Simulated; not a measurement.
# ClH7N2Si: search for a transition state

Aim: find the saddle point of a four-centre ligand exchange that is to form Si1–Cl7, N2–H6 and break Si1–N2, H6–Cl7, prove it by its vibrations, and relax downhill on both sides to see what it joins.

Program: an electronic-structure code, Gaussian basis. Level of theory: PBE0-D4, def2-SVP first, then def2-TZVP. These are calculated values, not measurements.

152 further runs of the same task are left out: 152 set aside as unsound or not needed. Runs told in other sessions of the task aren't counted.

## (1) Where the work starts

The guess: 11 atoms, charge 0, spin multiplicity 1.

Atoms are counted from 1 here; the program's logs count them from 0.

Bond lengths: Si1–N2 1.907 Å, Si1–H3 1.452 Å, Si1–H4 1.488 Å, Si1–N5 1.715 Å, N2–H6 1.037 Å, N2–H8 1.012 Å, N2–H9 1.013 Å, N5–H10 1.009 Å, N5–H11 1.007 Å. Angles: N2–Si1–H3 110.8°, N2–Si1–H4 93.7°, N2–Si1–N5 104.8°, H3–Si1–H4 103.7°, H3–Si1–N5 136.4°, H4–Si1–N5 98.1°, Si1–N2–H6 99.2°, Si1–N2–H8 113.9°, Si1–N2–H9 111.7°, H6–N2–H8 111.3°, H6–N2–H9 110.5°, H8–N2–H9 110.0°, Si1–N5–H10 117.6°, Si1–N5–H11 117.8°, H10–N5–H11 110.6°.

Coordinates:

```tsv
atom	x (Å)	y (Å)	z (Å)
Si1	-0.5307	0.5246	-0.0905
N2	-0.2638	-1.3632	-0.1353
H3	-1.2350	0.9734	-1.2778
H4	-1.5976	0.4458	0.9438
N5	0.7295	1.1230	0.9066
H6	0.4745	-1.4086	-0.8617
Cl7	1.2874	0.1564	-1.8535
H8	-1.0843	-1.8870	-0.4128
H9	0.0873	-1.7124	0.7489
H10	1.6271	1.2892	0.4766
H11	0.5056	1.8590	1.5558
```

Distances that are to change: Si1–Cl7 2.56 Å, N2–H6 1.04 Å, Si1–N2 1.91 Å, H6–Cl7 2.02 Å.

## (2) Constrained relaxation of the guess

The input, hold/in.yaml:

```yaml
crystal:
  periodic: [false, false, false]
  atoms:
    - {symbol: Si, position_ang: [-0.530700, 0.524600, -0.090500]}
    - {symbol: N, position_ang: [-0.263800, -1.363200, -0.135300]}
    - {symbol: H, position_ang: [-1.235000, 0.973400, -1.277800]}
    - {symbol: H, position_ang: [-1.597600, 0.445800, 0.943800]}
    - {symbol: N, position_ang: [0.729500, 1.123000, 0.906600]}
    - {symbol: H, position_ang: [0.474500, -1.408600, -0.861700]}
    - {symbol: Cl, position_ang: [1.287400, 0.156400, -1.853500]}
    - {symbol: H, position_ang: [-1.084300, -1.887000, -0.412800]}
    - {symbol: H, position_ang: [0.087300, -1.712400, 0.748900]}
    - {symbol: H, position_ang: [1.627100, 1.289200, 0.476600]}
    - {symbol: H, position_ang: [0.505600, 1.859000, 1.555800]}
basis:
  gaussian: {orbitals: def2-SVP}
hamiltonian: {xc: pbe0, dispersion: d4}
relax: {f_tol: 0.04, max_steps: 150, escape_saddle: false, constraints: [{distance: [0, 6]}, {distance: [1, 5]}, {distance: [0, 1]}, {distance: [5, 6]}]}
```

Command:

```console
dft run in.yaml --threads 4 --pin off --events-out ev --progress --plain --max-ram 9574MiB
```

The runs that follow: A starting Hessian; Saddle search in the small basis; Saddle search in triple zeta; Checking the order of the point; Relaxing after a step of 0.30 Å one way along the mode; Relaxing after a step of 0.30 Å the other way along the mode.

What does the calculation give? Wanted: imaginary mode; barrier from the start side; barrier from the end side; energy of the step; pairs that change; zero-point energy at the saddle.

**Answer**, as computed:

| quantity | value |
| --- | --- |
| imaginary mode | 109i cm⁻¹ |
| barrier from the start side | 0.122 eV |
| barrier from the end side | 0.093 eV |
| energy of the step | +0.029 eV |
| pairs that change | Si1–Cl7 formed, N2–H6 formed, H6–Cl7 broken |
| zero-point energy at the saddle | 2.265 eV |

In words: The point has a single imaginary mode (109i cm⁻¹), as a transition state must. The two relaxations end on the structures that were planned. At PBE0-D4/def2-TZVP the electronic barrier is 0.122 eV, about 5 kT at 298 K, and the step runs 0.029 eV uphill. A step off the saddle overshot and began above it in energy, so the link to its end is likely but not proven. The ends are the nearest minima, not always the lowest complexes.

Run times: 160 of the runs behind this (inputs of 2 to 11 atoms) took 0.2 s to 3.7 min of wall time each (median 3.7 s), on 4 threads of Intel Xeon at 2.5 GHz. Of these: PBE0-D4/def2-SVP (5 runs, 11 atoms), 1.7 s to 1.9 min each; PBE0-D4/def2-TZVP relaxation (4 runs, 2 to 9 atoms), 1.4 to 33 s each; PBE0-D4/def2-TZVP vibrational analysis (7 runs, 2 to 11 atoms), 2.7 s to 3.7 min each; PBE0-D4/def2-TZVP (2 runs, 11 atoms), 98 s to 2 min each. This isn't a like-for-like benchmark. The hosts were shared, and the program was a development build.
